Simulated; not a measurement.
# CmSb (rocksalt): how the settings move a single-point run, part 2 of 2

Aim: see which settings change the result for CmSb (rocksalt), by how much, and at what cost.

Reference level DFT r2SCAN, scalar-relativistic, plane waves, PAW.

### Step 6. Variant: occupations.method fermi_dirac, occupations.width 0.3

The input, input.yaml:

```yaml
crystal:
  lattice:
    - [0.0, 3.1608154086, 3.1608154086]
    - [3.1608154086, 0.0, 3.1608154086]
    - [3.1608154086, 3.1608154086, 0.0]
  atoms:
    - { symbol: Cm, position: [0.5, 0.5, 0.5], spin: 7.0 }
    - { symbol: Sb, position: [0.0, 0.0, 0.0] }
basis:
  ecutwfc: 500
  ecutrho_ratio: 4
kpoints:
  mp_grid: { grid: [10, 10, 10] }
hamiltonian:
  xc: r2scan
scf:
  occupations: { method: fermi_dirac, width: 0.3 }
output:
  forces: true
  stress: true
  write_density: true
  write_potential: true
  elf: true
  volumetric_format: npy
magnetization:
  spin_polarized: true
```

Started as:

```bash
dft run input.yaml --threads 2 --pin off --max-ram 3072MiB --backend cpu --events-out ev --progress --plain --runs-dir out
```

What it wrote (excerpt; [...] marks lines left out):

```text
Warning: RAYON_NUM_THREADS=2 ignored (pool sized by the plan → 2); use --threads N
band count auto-derived: 26 (N_el = 33.0; filled up to band 17; 24 by the electrons, moments and atoms)
[...]
Pseudopotentials: kind: paw
Pseudopotential: Cm, paw, valence charge 18, recommended cutoff 500 eV (meta_gga), Cm.paw
Pseudopotential: Sb, paw, valence charge 15, recommended cutoff 500 eV (meta_gga), Sb.paw
Functional definition: r2SCAN
[...]
Crystal: 2 atoms, lattice volume = 63.158 Å³
Basis set: ecut = 500 eV, 1639 PW (Γ), exchange–correlation on 144×144×144 points (64 copies of the dense FFT grid, shifted against one another)
Bands: 26, of which v1, the nominal top of the filled ones, is band 17 counted from 1 (16 counted from 0)
Symmetry: 48 space group operations
Space group: Fm-3m (ITA 225), of the structure as read, at distance tolerance 4.0e-5 Å
[...]
SCF converged after 16 iterations
Magnetization: 6.9390 μB (19.9695 up, 13.0305 down)
Absolute magnetization: 7.2083 μB (∫|ρ↑−ρ↓|, with the PAW one-centre terms)
Spin contamination: 0.0844 ħ² per cell (⟨S²⟩ above its minimum at these occupations)
Per-site moments (μB) at R_I (Å): [(6.848732645067488, 1.3038363560475001), (-0.11913311123989884, 1.3038363560475001)]
Free energy (F): -22701.040107 eV
[...]
E sigma→0 (E₀):  -22700.933274 eV
Entropy (-TS):   -0.213666 eV (-106.833 meV/atom)
Fermi energy:    11.716698 eV
[...]
--- Forces (eV/Å), atoms counted from 1 ---
  atom   1  Cm     0.00000000    -0.00000000     0.00000000
  atom   2  Sb    -0.00000000     0.00000000    -0.00000000
[...]
--- Stress (GPa, compression-positive) ---
        0.154952       0.000000       0.000000
       -0.000000       0.154952      -0.000000
        0.000000      -0.000000       0.154952
  P = ⅓ Tr σ = 0.1550 GPa (1.550 kbar)
--- Band table (eV; the first three rows and the last of 94) ---
[... band rows left out ...]
[...]
```

Caution: an open 5f shell can settle in several states, and this one may not be the lowest; without spin-orbit coupling the 5f moments are spin alone, and levels and order of states can change in kind.

Wall time 13 s (2 threads of Intel Xeon 6975P-C (Granite Rapids), shared host); peak memory 0.74 GiB.

Changing the smearing moves the energy by +21.6 meV/atom (σ→0 values). The variant is not converged in its settings.

### Step 7. Variant: mp_grid.grid [5, 5, 5]

The input, input.yaml:

```yaml
crystal:
  lattice:
    - [0.0, 3.1608154086, 3.1608154086]
    - [3.1608154086, 0.0, 3.1608154086]
    - [3.1608154086, 3.1608154086, 0.0]
  atoms:
    - { symbol: Cm, position: [0.5, 0.5, 0.5], spin: 7.0 }
    - { symbol: Sb, position: [0.0, 0.0, 0.0] }
basis:
  ecutwfc: 500
  ecutrho_ratio: 4
kpoints:
  mp_grid: { grid: [5, 5, 5] }
hamiltonian:
  xc: r2scan
scf:
  occupations: { method: gaussian, width: 0.05 }
output:
  forces: true
  stress: true
magnetization:
  spin_polarized: true
```

Started as:

```bash
dft run input.yaml --threads 2 --pin off --max-ram 3072MiB --backend cpu --events-out ev --progress --plain --runs-dir out
```

What it wrote (excerpt; [...] marks lines left out):

```text
Warning: RAYON_NUM_THREADS=2 ignored (pool sized by the plan → 2); use --threads N
[...]
[... 4 set-up lines as earlier in the session ...]
[...]
Crystal: 2 atoms, lattice volume = 63.158 Å³
Basis set: ecut = 500 eV, 1639 PW (Γ), exchange–correlation on 144×144×144 points (64 copies of the dense FFT grid, shifted against one another)
Bands: 24, of which v1, the nominal top of the filled ones, is band 17 counted from 1 (16 counted from 0)
[... 2 set-up lines as earlier in the session ...]
Magnetic group: BNS 225.116 (UNI 1618), of the structure as read, at distance tolerance 4.0e-5 Å
k-points: 10 of 125
[...]
Starting moments: Σ|m| = 7 μB on 1 of 2 sites
[...]
this state was not tested for a lower state beside it, because the mixer in use, unlike msr1, does not test its closes by its own steps (another_mixer; see scf.mixing.algorithm and scf.lower_state_search)
SCF converged after 12 iterations
Magnetization: 7.0000 μB (20.0000 up, 13.0000 down)
Absolute magnetization: 7.2480 μB (∫|ρ↑−ρ↓|, with the PAW one-centre terms)
Spin contamination: 0.0523 ħ² per cell (⟨S²⟩ above its minimum at these occupations)
Per-site moments (μB) at R_I (Å): [(6.885026914370849, 1.3038363560475001), (-0.11158145566704075, 1.3038363560475001)]
Free energy (F): -22700.960062 eV
[...]
E sigma→0 (E₀):  -22700.959523 eV
Entropy (-TS):   -0.001079 eV (-0.539 meV/atom)
Fermi energy:    11.541567 eV
[...]
--- Forces (eV/Å), atoms counted from 1 ---
  atom   1  Cm     0.00000000    -0.00000000     0.00000000
  atom   2  Sb    -0.00000000     0.00000000     0.00000000
[...]
--- Stress (GPa, compression-positive) ---
        0.204444      -0.000000       0.000000
        0.000000       0.204444      -0.000000
        0.000000       0.000000       0.204444
  P = ⅓ Tr σ = 0.2044 GPa (2.044 kbar)
```

Caution: an open 5f shell can settle in several states, and this one may not be the lowest; without spin-orbit coupling the 5f moments are spin alone, and levels and order of states can change in kind.

Run time: 3.3 s. Hardware: 2 threads of Intel Xeon 6975P-C (Granite Rapids), shared host; peak memory 0.61 GiB.

Changing the k-point mesh moves the energy by +8.3 meV/atom. Sampling errors of the energy have no fixed sign. These settings are too coarse to quote as the system's properties.

### Step 8. All runs together

This closing draws on all 2 parts.

| run | ending | energy change | pressure (GPa) | gap (eV) | abs. moment (μB) | force (eV/Å) | cycles | time |
| --- | --- | --- | --- | --- | --- | --- | --- | --- |
| reference | converged | 0 | 0.1 | 0.00 | 7.26 | 0.00 | 16 | 15 s |
| 1: xc_grid 2, mp_grid.grid [15, 15, 15], occupations.method methfessel_paxton, occupations.width 0.025 | converged | -0.3 meV/atom (σ→0) | 0.1 | 0.00 | 7.26 | 0.00 | 16 | 24 s |
| 2: hubbard.sites [{species: Cm, l: f, u_eff: 8.0}], hubbard.double_counting fll | converged | +150.8 meV/atom (U changed: no physical gain or loss) | 1.3 | 0.00 | 7.36 | 0.00 | 14 | 16 s |
| 3: occupations.method methfessel_paxton, occupations.width 0.005 | converged | +0.1 meV/atom (σ→0) | 0.1 | 0.00 | 7.26 | 0.00 | 11 | 11 s |
| 4: occupations.method fermi_dirac, occupations.width 0.3 | converged | +21.6 meV/atom (σ→0) | 0.2 | 0.00 | 7.21 | 0.00 | 16 | 13 s |
| 5: mp_grid.grid [5, 5, 5] | converged | +8.3 meV/atom | 0.2 | 0.00 | 7.25 | 0.00 | 12 | 3.3 s |

Times don't compare one to one where runs were asked for different outputs or read a saved state (see the inputs); cycles may leave out searches for a lower state.

Residual by cycle in the longest SCF loop of each run; runs are numbered as in the table. The quantity is the density residual dr2, in eV.

```
cycle  reference    run 1    run 2    run 3   run 4    run 5
    1      0.358    0.372    0.283     0.37   0.404    0.383
    2      0.131    0.194    0.133    0.129   0.195    0.134
    4     0.0207   0.0308   0.0101  0.00266  0.0275  0.00266
    5     0.0138   0.0207  0.00555  0.00113  0.0191  0.00116
    6     9.2e-4  0.00119   5.8e-4   1.7e-4  9.2e-4   1.6e-4
    8     4.4e-5   7.4e-5   1.1e-5   2.3e-6  6.3e-5   1.1e-6
    9     2.9e-5   6.0e-5   5.5e-6   4.8e-7  3.9e-5   1.4e-7
   11     2.3e-6   1.9e-6   5.9e-7   1.6e-8  3.5e-6   4.3e-9
   12     7.9e-7   2.1e-6   1.7e-7        -  1.5e-6   8.7e-9
   13     4.0e-7   1.7e-6   2.4e-8        -  3.3e-7        -
   15     1.2e-8   4.2e-8        -        -  6.5e-9        -
   16     1.2e-9   1.3e-8        -        -  7.3e-9        -
```

**Reading.** A changed U is a change of model: its shifts are not errors of convergence.
